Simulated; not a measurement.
# BAs3: one candidate structure

Where does BAs3 go from the start given, anti-Li3N type (P6/mmm, No. 191)?

Method: DFT r2SCAN, scalar-relativistic, plane waves, PAW.

### Step 1. The system as given

Symmetry: P6/mmm, No. 191, hexagonal system. The conventional cell has a = 4.288 Å, b = 4.288 Å, c = 4.526 Å, α = 90.00°, β = 90.00°, γ = 120.00°. B (site symmetry 6/mmm) is surrounded by 8 As at 2.26 to 2.48 Å. Around As (site symmetry 6/mmm) lie 2 B at 2.26 Å. As (site symmetry -6m2) is surrounded by 3 As at 2.48 Å and 3 B at 2.48 Å.

Structure file:

```xyz
4
Lattice="4.2885 0.0000 0.0000 -2.1442 3.7139 0.0000 0.0000 0.0000 4.5260" Properties=species:S:1:pos:R:3 pbc="T T T"
B     0.0000    0.0000    0.0000
As    0.0000    0.0000    2.2630
As    0.0000    2.4760    0.0000
As    2.1442    1.2380    0.0000
```

### Step 2. A first look at the start

input.yaml

```yaml
crystal:
  lattice:
    - [4.2884793462, 0.0, 0.0]
    - [-2.1442396731, 3.7139320574, 0.0]
    - [0.0, 0.0, 4.5260449298]
  atoms:
    - { symbol: B, position: [0.0, 0.0, 0.0] }
    - { symbol: As, position: [0.0, 0.0, 0.5] }
    - { symbol: As, position: [0.3333333333, 0.6666666667, 0.0] }
    - { symbol: As, position: [0.6666666667, 0.3333333333, 0.0] }
basis:
  ecutwfc: 500
kpoints:
  mp_grid: { grid: [6, 6, 4] }
hamiltonian:
  xc: r2scan
scf:
  occupations: { method: gaussian, width: 0.1 }
  lower_state_search: "off"
output:
  forces: true
  stress: true
  eigenvalues: true
```

The run is started by

```sh
$ dft run input.yaml --threads 1 --pin off --max-ram 2560MiB --backend cpu --events-out ev --progress --plain --runs-dir out
```

The program printed, cut to the lines that bear on the results:

```text
Warning: RAYON_NUM_THREADS=1 ignored (pool sized by the plan → 1); use --threads N
[...]
Pseudopotentials: kind: paw
Pseudopotential: B, paw, valence charge 3, recommended cutoff 500 eV (meta_gga), B.paw
Pseudopotential: As, paw, valence charge 15, recommended cutoff 500 eV (meta_gga), As.paw
Functional definition: r2SCAN
[...]
Crystal: 4 atoms, lattice volume = 72.087 Å³
Basis set: ecut = 500 eV, 1847 PW (Γ), exchange–correlation on 128×128×144 points (64 copies of the dense FFT grid, shifted against one another)
Bands: 29, of which v1, the nominal top of the filled ones, is band 24 counted from 1 (23 counted from 0)
Symmetry: 24 space group operations
Space group: P6/mmm (ITA 191), of the structure as read, at distance tolerance 4.2e-5 Å
k-points: 21 of 144
[...]
SCF iter   1: F=-14744.934686 eV  HF=-14744.985126 eV  |F-HF|=5.04e-2  |Δ(HF+E_count)|=         —  Δρ=7.35e-3  dr2=8.59e-2  dr2_τ=2.46e-2  ethr=1.77e-3  ⟨swp⟩=6.0  Hψ=2554  notcnv=0
[...]
SCF iter   8: F=-14744.995819 eV  HF=-14744.995819 eV  |F-HF|=4.87e-9  |Δ(HF+E_count)|=   5.50e-8  Δρ=6.08e-6  dr2=3.62e-8  dr2_τ=6.31e-10  ethr=2.08e-10  ⟨swp⟩=6.7  Hψ=2470  notcnv=0
[...]
SCF converged after 8 iterations
Free energy (F): -14744.995819 eV
[...]
E sigma→0 (E₀):  -14744.986343 eV
Entropy (-TS):   -0.018952 eV (-4.738 meV/atom)
Fermi energy:    10.110071 eV
[...]
--- Forces (eV/Å), atoms counted from 1 ---
  atom   1  B     -0.00000000     0.00000000     0.00000000
  atom   2  As     0.00000000     0.00000000     0.00000000
  atom   3  As    -0.00000000    -0.00000000     0.00000000
  atom   4  As    -0.00000000     0.00000000     0.00000000
[...]
--- Stress (GPa, compression-positive) ---
       12.389892      -0.000000       0.000000
        0.000000      12.389892       0.000000
        0.000000       0.000000      -7.985222
  P = ⅓ Tr σ = 5.5982 GPa (55.982 kbar)
--- Band table (eV; the first three rows and the last of 21) ---
[...]
```

Run time: 8.2 s. Hardware: 1 thread of Arm Neoverse V2, shared host; peak memory 0.5 GiB.

Read-out: pressure 5.6 GPa, largest force 0.00 eV/Å, gap on this mesh none (metal). With stress or forces this large, a rough relaxation on a coarse mesh goes ahead of the careful one.

### Step 3. Coarse relaxation

input.yaml: that of step 2 with these lines changed.

```diff
@@ -23 +23,6 @@
   eigenvalues: true
+relax:
+  adjacent_minimum: "off"
+  f_tol: 0.04
+  max_steps: 70
+  cell: { stress_tol: 0.4 }
```

The run is started by

```sh
$ dft run input.yaml --threads 1 --pin off --max-ram 2560MiB --backend cpu --events-out ev --progress --plain --runs-dir out
```

The program printed:

```text
Warning: RAYON_NUM_THREADS=1 ignored (pool sized by the plan → 1); use --threads N
Engine: dft, aarch64-unknown-linux-gnu
[... 4 set-up lines as earlier in the session ...]
  parameter k0 = 0.174
  parameter k1 = 0.065
  parameter a1 = 4.9479
  exchange = r2scan_x(k0 = k0, k1 = k1, a1 = a1)
  correlation = r2scan_c
Crystal: 4 atoms, lattice volume = 72.087 Å³
Basis set: ecut = 500 eV, 1847 PW (Γ), exchange–correlation on 128×128×144 points (64 copies of the dense FFT grid, shifted against one another)
Bands: 29, of which v1, the nominal top of the filled ones, is band 24 counted from 1 (23 counted from 0)
[... 2 set-up lines as earlier in the session ...]
k-points: 21 of 144
Non-local potential: B, projectors of the file, l = 0: 2, l = 1: 2, l = 2: 1
Non-local potential: As, projectors of the file, l = 0: 2, l = 1: 2, l = 2: 3, l = 3: 1
PAW form: soft (Blöchl's): semilocal exchange-correlation on the pseudo side does not see the compensation charge
PAW frozen core: B, regenerated for the run's functional (the file was generated under x = pbe(κ = 0.804, μ = 0.2195149727645171), c = pbe(β = 0.06672455060314922))
PAW frozen core: As, regenerated for the run's functional (the file was generated under x = pbe(κ = 0.804, μ = 0.2195149727645171), c = pbe(β = 0.06672455060314922))
PAW one-centre angular grid: B, 302 points (default); XC on 160 Gauss nodes
PAW one-centre angular grid: As, 590 points (default); XC on 160 Gauss nodes
Initial density: superposition of atomic densities (neutral atoms: chi_scale 0, normalization atom), corrected by the library's trained network
Initial wavefunctions: pseudopotential atomic-orbital guess
Functional: x = r2scan, c = r2scan; τ floored in thin density (d = 2e-4 eV/Å³)
SCF iter   1: F=-14744.934686 eV  HF=-14744.985126 eV  |F-HF|=5.04e-2  |Δ(HF+E_count)|=         —  Δρ=7.35e-3  dr2=8.59e-2  dr2_τ=2.46e-2  ethr=1.77e-3  ⟨swp⟩=6.0  Hψ=2554  notcnv=0
preconditioner: auto → Kerker (q_TF=auto, 2.550 Å⁻¹)  [metal: Δε(μ)=0.053 eV  Ē_g=9.172 eV  σ=0.100 eV  W_gap=0.29  n_scr=20 (ndim 8)  ℏωp=18.6 eV  f_vac=0.000  D(μ)=3.74/eV (n_scr^D=28)]
SCF iter   2: F=-14744.989299 eV  HF=-14744.996195 eV  |F-HF|=6.90e-3  |Δ(HF+E_count)|=   1.11e-2  Δρ=2.97e-3  dr2=1.15e-2  dr2_τ=2.97e-4  ethr=1.79e-4  ⟨swp⟩=3.0  Hψ=1460  notcnv=0  defer=10
SCF iter   3: F=-14744.995280 eV  HF=-14744.995568 eV  |F-HF|=2.88e-4  |Δ(HF+E_count)|=   6.27e-4  Δρ=1.06e-3  dr2=1.01e-3  dr2_τ=2.09e-5  ethr=2.40e-5  ⟨swp⟩=2.0  Hψ=789  notcnv=0  defer=10
SCF iter   4: F=-14744.995786 eV  HF=-14744.995736 eV  |F-HF|=5.01e-5  |Δ(HF+E_count)|=   1.68e-4  Δρ=4.38e-4  dr2=1.15e-4  dr2_τ=1.70e-6  ethr=2.11e-6  ⟨swp⟩=2.0  Hψ=823  notcnv=0  defer=10
SCF iter   5: F=-14744.995812 eV  HF=-14744.995815 eV  |F-HF|=2.93e-6  |Δ(HF+E_count)|=   7.94e-5  Δρ=9.79e-5  dr2=1.32e-5  dr2_τ=1.06e-7  ethr=2.40e-7  ⟨swp⟩=2.0  Hψ=895  notcnv=0  defer=10
SCF iter   6: F=-14744.995818 eV  HF=-14744.995818 eV  |F-HF|=3.46e-7  |Δ(HF+E_count)|=   2.88e-6  Δρ=5.85e-5  dr2=4.74e-6  dr2_τ=3.45e-8  ethr=2.75e-8  ⟨swp⟩=2.0  Hψ=1110  notcnv=0  defer=10
SCF iter   7: F=-14744.995819 eV  HF=-14744.995819 eV  |F-HF|=4.25e-8  |Δ(HF+E_count)|=   1.01e-6  Δρ=2.12e-5  dr2=5.46e-7  dr2_τ=5.43e-9  ethr=9.87e-9  ⟨swp⟩=2.0  Hψ=795  notcnv=0  defer=10
SCF iter   8: F=-14744.995819 eV  HF=-14744.995819 eV  |F-HF|=4.87e-9  |Δ(HF+E_count)|=   5.50e-8  Δρ=6.08e-6  dr2=3.62e-8  dr2_τ=6.31e-10  ethr=2.08e-10  ⟨swp⟩=6.7  Hψ=2470  notcnv=0
SCF 1 converged in 8 iterations: F = -14744.995819 eV  dr2 = 3.62e-8
relax step   1: F+E_penalty+E_count = -14744.99581904 eV  Δ(F+E_penalty+E_count) = +0.000e0 eV  max|allowed force component| = 1.850e-17 eV/Å  Δτ_max = 0.0000 Å  P = +5.598 GPa  Ω = 72.087 Å³  (8 SCF iters, dr2 threshold 1.00e-7 eV, accepted)
Crystal: 4 atoms, lattice volume = 75.486 Å³
Basis set: ecut = 500 eV, 1929 PW (Γ), exchange–correlation on 128×128×144 points (64 copies of the dense FFT grid, shifted against one another)
Initial density: handed on by an earlier stage of this run
Initial wavefunctions: those handed on with the density
iter 1 solved again at ethr=5.50e-5 eV; its pass at ethr=3.10e-3 eV (dr2=2.64e-2 eV) is discarded
SCF iter   1: F=-14745.381928 eV  HF=-14745.331052 eV  |F-HF|=5.09e-2  |Δ(HF+E_count)|=         —  Δρ=4.80e-3  dr2=2.78e-2  dr2_τ=1.75e-2  ethr=5.50e-5  ⟨swp⟩=2.0  Hψ=3667  notcnv=0
preconditioner: auto → Kerker (q_TF=auto, 2.530 Å⁻¹)  [metal: Δε(μ)=0.044 eV  Ē_g=8.724 eV  σ=0.100 eV  W_gap=0.24  n_scr=20 (ndim 8)  ℏωp=18.1 eV  f_vac=0.000  D(μ)=3.64/eV (n_scr^D=28)]
SCF iter   2: F=-14745.392427 eV  HF=-14745.396519 eV  |F-HF|=4.09e-3  |Δ(HF+E_count)|=   6.55e-2  Δρ=2.76e-3  dr2=8.78e-3  dr2_τ=4.69e-5  ethr=5.50e-5  ⟨swp⟩=2.0  Hψ=987  notcnv=0
SCF iter   3: F=-14745.395517 eV  HF=-14745.395593 eV  |F-HF|=7.57e-5  |Δ(HF+E_count)|=   9.26e-4  Δρ=7.90e-4  dr2=5.37e-4  dr2_τ=1.30e-5  ethr=1.83e-5  ⟨swp⟩=2.0  Hψ=828  notcnv=0
SCF iter   4: F=-14745.395569 eV  HF=-14745.395633 eV  |F-HF|=6.43e-5  |Δ(HF+E_count)|=   4.01e-5  Δρ=2.97e-4  dr2=1.37e-4  dr2_τ=3.24e-6  ethr=1.12e-6  ⟨swp⟩=2.4  Hψ=1045  notcnv=0
SCF iter   5: F=-14745.395607 eV  HF=-14745.395621 eV  |F-HF|=1.41e-5  |Δ(HF+E_count)|=   1.21e-5  Δρ=1.33e-4  dr2=1.98e-5  dr2_τ=2.44e-7  ethr=2.86e-7  ⟨swp⟩=2.0  Hψ=1114  notcnv=0
SCF iter   6: F=-14745.395618 eV  HF=-14745.395617 eV  |F-HF|=6.23e-7  |Δ(HF+E_count)|=   3.76e-6  Δρ=6.98e-5  dr2=5.54e-6  dr2_τ=5.16e-8  ethr=4.12e-8  ⟨swp⟩=2.0  Hψ=1116  notcnv=0
SCF iter   7: F=-14745.395618 eV  HF=-14745.395619 eV  |F-HF|=5.10e-7  |Δ(HF+E_count)|=   1.83e-6  Δρ=2.49e-5  dr2=9.13e-7  dr2_τ=1.03e-8  ethr=1.15e-8  ⟨swp⟩=2.0  Hψ=805  notcnv=0
SCF iter   8: F=-14745.395619 eV  HF=-14745.395619 eV  |F-HF|=4.01e-8  |Δ(HF+E_count)|=   3.32e-8  Δρ=1.13e-5  dr2=1.28e-7  dr2_τ=1.36e-9  ethr=8.33e-10  ⟨swp⟩=5.0  Hψ=2553  notcnv=0
SCF 2 converged in 8 iterations: F = -14745.395619 eV  dr2 = 1.28e-7
relax step   2: F+E_penalty+E_count = -14745.39561892 eV  Δ(F+E_penalty+E_count) = -3.998e-1 eV  max|allowed force component| = 1.619e-17 eV/Å  Δτ_max = 0.0000 Å  P = +0.077 GPa  Ω = 75.486 Å³  energy of the carried Pulay correction = -5.408e-4 eV  (8 SCF iters, dr2 threshold 4.00e-7 eV, accepted)
Crystal: 4 atoms, lattice volume = 73.902 Å³
Basis set: ecut = 500 eV, 1893 PW (Γ), exchange–correlation on 128×128×144 points (64 copies of the dense FFT grid, shifted against one another)
iter 1 solved again at ethr=1.82e-5 eV; its pass at ethr=3.10e-3 eV (dr2=8.72e-3 eV) is discarded
SCF iter   1: F=-14745.460716 eV  HF=-14745.456615 eV  |F-HF|=4.10e-3  |Δ(HF+E_count)|=         —  Δρ=3.55e-3  dr2=9.15e-3  dr2_τ=5.38e-3  ethr=1.82e-5  ⟨swp⟩=1.6  Hψ=3577  notcnv=0
preconditioner: auto → Kerker (q_TF=auto, 2.539 Å⁻¹)  [metal: Δε(μ)=0.097 eV  Ē_g=8.832 eV  σ=0.100 eV  W_gap=0.42  n_scr=20 (ndim 8)  ℏωp=18.3 eV  f_vac=0.000  D(μ)=2.62/eV (n_scr^D=20)]
SCF iter   2: F=-14745.462905 eV  HF=-14745.464017 eV  |F-HF|=1.11e-3  |Δ(HF+E_count)|=   7.40e-3  Δρ=2.23e-3  dr2=3.37e-3  dr2_τ=9.87e-6  ethr=1.82e-5  ⟨swp⟩=2.0  Hψ=939  notcnv=0
SCF iter   3: F=-14745.463366 eV  HF=-14745.463333 eV  |F-HF|=3.30e-5  |Δ(HF+E_count)|=   6.84e-4  Δρ=2.82e-4  dr2=4.96e-5  dr2_τ=5.12e-6  ethr=7.02e-6  ⟨swp⟩=2.4  Hψ=885  notcnv=0
SCF iter   4: F=-14745.463384 eV  HF=-14745.463387 eV  |F-HF|=2.60e-6  |Δ(HF+E_count)|=   5.42e-5  Δρ=1.17e-4  dr2=9.00e-6  dr2_τ=1.44e-7  ethr=1.03e-7  ⟨swp⟩=2.0  Hψ=1121  notcnv=0
SCF iter   5: F=-14745.463393 eV  HF=-14745.463390 eV  |F-HF|=2.57e-6  |Δ(HF+E_count)|=   3.13e-6  Δρ=6.55e-5  dr2=2.61e-6  dr2_τ=4.63e-8  ethr=1.88e-8  ⟨swp⟩=2.0  Hψ=1118  notcnv=0
SCF iter   6: F=-14745.463393 eV  HF=-14745.463393 eV  |F-HF|=2.10e-7  |Δ(HF+E_count)|=   3.09e-6  Δρ=1.97e-5  dr2=1.97e-7  dr2_τ=7.43e-9  ethr=8.33e-10  ⟨swp⟩=3.1  Hψ=2547  notcnv=0
SCF 3 converged in 6 iterations: F = -14745.463393 eV  dr2 = 1.97e-7
relax step   3: F+E_penalty+E_count = -14745.46339348 eV  Δ(F+E_penalty+E_count) = -6.777e-2 eV  max|allowed force component| = 1.850e-17 eV/Å  Δτ_max = 0.0000 Å  P = +0.954 GPa  Ω = 73.902 Å³  energy of the carried Pulay correction = -3.671e-4 eV  (6 SCF iters, dr2 threshold 4.00e-7 eV, accepted)
[... 10 lines left out ...]
relax step   4: F+E_penalty+E_count = -14745.48030648 eV  Δ(F+E_penalty+E_count) = -1.691e-2 eV  max|allowed force component| = 3.701e-17 eV/Å  Δτ_max = 0.0000 Å  P = +0.111 GPa  Ω = 74.518 Å³  energy of the carried Pulay correction = -4.715e-4 eV  (6 SCF iters, dr2 threshold 4.00e-7 eV, accepted)
[... 13 lines left out ...]
relax step   5: F+E_penalty+E_count = -14745.45481376 eV  Δ(F+E_penalty+E_count) = +2.549e-2 eV  max|allowed force component| = 1.388e-17 eV/Å  Δτ_max = 0.0000 Å  P = +0.817 GPa  Ω = 74.182 Å³  energy of the carried Pulay correction = -4.855e-4 eV  (7 SCF iters, dr2 threshold 4.00e-7 eV, rejected (line search))
[... 14 lines left out ...]
relax step   6: F+E_penalty+E_count = -14745.48786151 eV  Δ(F+E_penalty+E_count) = -7.555e-3 eV  max|allowed force component| = 7.228e-18 eV/Å  Δτ_max = 0.0000 Å  P = -0.187 GPa  Ω = 74.688 Å³  energy of the carried Pulay correction = -5.078e-4 eV  (9 SCF iters, accepted)
[... 11 lines left out ...]
relax step   7: F+E_penalty+E_count = -14745.49233603 eV  Δ(F+E_penalty+E_count) = -4.475e-3 eV  max|allowed force component| = 4.626e-18 eV/Å  Δτ_max = 0.0000 Å  P = +0.154 GPa  Ω = 74.328 Å³  energy of the carried Pulay correction = -4.743e-4 eV  (6 SCF iters, dr2 threshold 4.00e-7 eV, accepted)
Basis set: ecut = 500 eV, 1941 PW (Γ), exchange–correlation on 144×144×120 points (64 copies of the dense FFT grid, shifted against one another)
Initial wavefunctions: pseudopotential atomic-orbital guess (no wavefunctions were taken with the density)
iter 1 solved again at ethr=1.59e-8 eV; its pass at ethr=3.10e-3 eV (dr2=7.64e-6 eV) is discarded
SCF iter   1: F=-14745.493514 eV  HF=-14745.493489 eV  |F-HF|=2.48e-5  |Δ(HF+E_count)|=         —  Δρ=1.07e-4  dr2=1.02e-6  dr2_τ=3.35e-6  ethr=1.59e-8  ⟨swp⟩=3.3  Hψ=3958  notcnv=0
preconditioner: auto → Kerker (q_TF=auto, 2.537 Å⁻¹)  [metal: Δε(μ)=0.079 eV  Ē_g=8.774 eV  σ=0.100 eV  W_gap=0.42  n_scr=20 (ndim 8)  ℏωp=18.3 eV  f_vac=0.000  D(μ)=2.53/eV (n_scr^D=20)]
SCF iter   2: F=-14745.493514 eV  HF=-14745.493507 eV  |F-HF|=6.70e-6  |Δ(HF+E_count)|=   1.78e-5  Δρ=6.04e-5  dr2=4.46e-7  dr2_τ=2.08e-7  ethr=2.12e-9  ⟨swp⟩=2.0  Hψ=1118  notcnv=0
SCF iter   3: F=-14745.493514 eV  HF=-14745.493513 eV  |F-HF|=6.54e-7  |Δ(HF+E_count)|=   6.20e-6  Δρ=2.21e-5  dr2=7.49e-8  dr2_τ=2.12e-8  ethr=9.30e-10  ⟨swp⟩=2.0  Hψ=803  notcnv=0
SCF iter   4: F=-14745.493514 eV  HF=-14745.493514 eV  |F-HF|=6.24e-9  |Δ(HF+E_count)|=   6.74e-7  Δρ=2.40e-6  dr2=2.33e-9  dr2_τ=1.93e-10  ethr=5.33e-12  ⟨swp⟩=3.8  Hψ=2821  notcnv=0
SCF 8 converged in 4 iterations: F = -14745.493514 eV  dr2 = 2.33e-9
relax step   8: F+E_penalty+E_count = -14745.49351418 eV  Δ(F+E_penalty+E_count) = -1.178e-3 eV  max|allowed force component| = 9.252e-18 eV/Å  Δτ_max = 0.0000 Å  P = +0.157 GPa  Ω = 74.328 Å³  stress off target by 1.66e-1 GPa  SCF on the basis re-selected at this cell (its energy is not comparable with the rows above)  (4 SCF iters)
basis re-selected at this cell: Δ(F+E_penalty+E_count) = -1.178e-3 eV, ΔP = +0.003 GPa vs the last step (what re-selecting the basis moved, of the pressure what is left beyond the Pulay correction that the steps carried, after the strain that the cell walked since its last selection, with what the two solves' SCF thresholds leave and, on support functions, any second-order correction that the steps lacked; it is no measure of the basis error at this ecutwfc). The dense FFT grid was sized anew with the basis: this SCF ran on 36×36×30 points, the steps before it on 32×32×36, so part of this shift can come from that change (see relax.cell in the input reference). This SCF's stress stands 1.66e-1 GPa from its target on what of the cell is left free (relax.cell.stress_tol is 4.00e-1 GPa) and its largest allowed force component is 9.25e-18 eV/Å (relax.f_tol is 4.00e-2 eV/Å): within both
SCF converged after 4 iterations
Free energy (F): -14745.493514 eV
Harris-Foulkes:  -14745.493514 eV  (|F-HF|=6.24e-9)
Internal energy: -14745.480865 eV  (E = F + TS)
E sigma→0 (E₀):  -14745.487190 eV
Entropy (-TS):   -0.012649 eV (-3.162 meV/atom)
Fermi energy:    9.896428 eV
--- Per-component energies (eV) ---
  E_band       = -750.586467
  E_kinetic    = 348.396616
  E_local      = -5147.816283  (includes V_loc(G=0)·N_el)
  E_nonlocal   = -1998.262768
  E_hartree    = 2830.272122
  E_xc         = -250.465827
  E_vxc        = -290.739054  (∫ρ·V_xc dr)
  E_paw        = -5620.604020  (= ΣΔE_a)
  E_vpaw       = 661.497894  (= ΣTr[D̂ρ^β])
  E_aug_tail   = -0.000020  (compensation charges beyond the density's cutoff)
  E_vtau       = 15.796679  (kinetic-family band-sum trace: ∫τ·v_τ [+ j·A + Jᵃ·Aᵃ] dr)
  E_ewald      = -4902.610020
  E_core_change = -4.390665  (= ΣΔE_core)
  E_smearing   = -0.012649  (= −TS)
  E_closure    = 0.000000  (closes the sum)
  Σ components = -14745.493514   (vs F -14745.493514, Δ=0.00e0)
--- Forces (eV/Å), atoms counted from 1 ---
  atom   1  B      0.00000000    -0.00000000     0.00000000
  atom   2  As     0.00000000     0.00000000     0.00000000
  atom   3  As     0.00000000     0.00000000     0.00000000
  atom   4  As    -0.00000000    -0.00000000     0.00000000
  max |Σ_I F_I| component: 1.16e-18 eV/Å
--- Stress (GPa, compression-positive) ---
        0.165505      -0.000000       0.000000
       -0.000000       0.165505       0.000000
        0.000000       0.000000       0.140930
  P = ⅓ Tr σ = 0.1573 GPa (1.573 kbar)
--- Band table (eV; the first three rows and the last of 21) ---
  k-point 0: bands = ["-27.1962", "-27.1907", "-27.1907", "-27.1564", "-27.1564", "-27.0868", "-27.0868", "-27.0511", "-27.0511", "-27.0219", "-27.0219", "-27.0205", "-26.9977", "-26.9977", "-26.9733", "-5.6672", "-0.8256", "2.0393", "3.4619", "5.1506", "5.1506", "5.8031", "5.8031", "7.7020", "9.2473", "12.3658", "12.7220", "12.7220", "16.5541"]
  k-point 1: bands = ["-27.1966", "-27.1908", "-27.1908", "-27.1570", "-27.1570", "-27.0868", "-27.0868", "-27.0507", "-27.0507", "-27.0219", "-27.0219", "-27.0200", "-26.9979", "-26.9979", "-26.9727", "-5.2347", "-1.5979", "2.1903", "2.7392", "5.7020", "5.7020", "5.9646", "5.9646", "7.9556", "10.5064", "10.6439", "10.6439", "11.3158", "16.5914"]
  k-point 2: bands = ["-27.1971", "-27.1909", "-27.1909", "-27.1577", "-27.1577", "-27.0868", "-27.0868", "-27.0503", "-27.0503", "-27.0219", "-27.0219", "-27.0195", "-26.9982", "-26.9982", "-26.9721", "-4.4858", "-2.7567", "2.3555", "2.6337", "6.1413", "6.1413", "6.7385", "6.7385", "6.9081", "8.6498", "8.6498", "10.4688", "14.5413", "15.3065"]
  k-point 20: bands = ["-27.1970", "-27.1906", "-27.1906", "-27.1572", "-27.1572", "-27.1143", "-27.0765", "-27.0765", "-27.0251", "-27.0230", "-27.0103", "-27.0103", "-26.9955", "-26.9877", "-26.9877", "-2.4132", "-1.8373", "-1.8373", "-0.5892", "5.6081", "5.6081", "7.4613", "8.3374", "8.3374", "11.4539", "11.4539", "14.5001", "14.5585", "14.5585"]
--- Relaxed structure (7 steps of the walk, 6 accepted, 1 SCFs on fresh bases) ---
  F+E_penalty+E_count = -14745.49351418 eV   max|allowed force component| = 9.252e-18 eV/Å   (the final SCF, on the basis selected at the relaxed cell)
  cell:  # Å, volume = 74.3280 Å³
    - [4.641891553671583, -8.467342828455937e-33, 0.0]
    - [-2.3209457768357913, 4.019996007092008, 0.0]
    - [0.0, 0.0, 3.9831987307639327]
  atoms:
    - { symbol: B, position: [-2.475496820853664e-35, -1.7488198543615885e-34, 0.0] }
    - { symbol: As, position: [4.282610274626902e-33, 5.170834920733991e-34, 0.5] }
    - { symbol: As, position: [0.33333333333333337, 0.6666666666666669, 0.0] }
    - { symbol: As, position: [0.666666666666667, 0.33333333333333337, 0.0] }
```

Wall time 62 s (1 thread of Arm Neoverse V2, shared host); peak memory 0.53 GiB.

The steps of the relaxation:

| step | E - E(step 1) (eV/cell) | largest force component (eV/Å) | pressure (GPa) | volume (Å³) |
| --- | --- | --- | --- | --- |
| 1 | 0.0000 | 0.0000 | 5.60 | 72.09 |
| 2 | -0.3998 | 0.0000 | 0.08 | 75.49 |
| 3 | -0.4676 | 0.0000 | 0.95 | 73.90 |
| 4 | -0.4845 | 0.0000 | 0.11 | 74.52 |
| 5 | -0.4590 | 0.0000 | 0.82 | 74.18 |
| 6 | -0.4920 | 0.0000 | -0.19 | 74.69 |
| 7 | -0.4965 | 0.0000 | 0.15 | 74.33 |
| 8 | -0.4977 | 0.0000 | 0.16 | 74.33 |

Step 1 is the start. Step 8 repeats the geometry before it on a plane-wave basis chosen anew for that cell, so its energy need not be comparable with the rows above. Step 5 was tried and not accepted.

|  | before | after | change |
| --- | --- | --- | --- |
| a (Å) | 4.288 | 4.642 | +8.2 % |
| b (Å) | 4.288 | 4.642 | +8.2 % |
| c (Å) | 4.526 | 3.983 | -12.0 % |
| volume (Å³/atom) | 18.02 | 18.58 | +3.1 % |
| shortest distance (Å) | 2.263 | 1.992 | -12.0 % |
| space group (0.01 Å) | P6/mmm | P6/mmm | same |

Forces and stress were held to the start's 24 operations: a distortion of lower symmetry was not tested.

(Continued in part 2 of 2.)
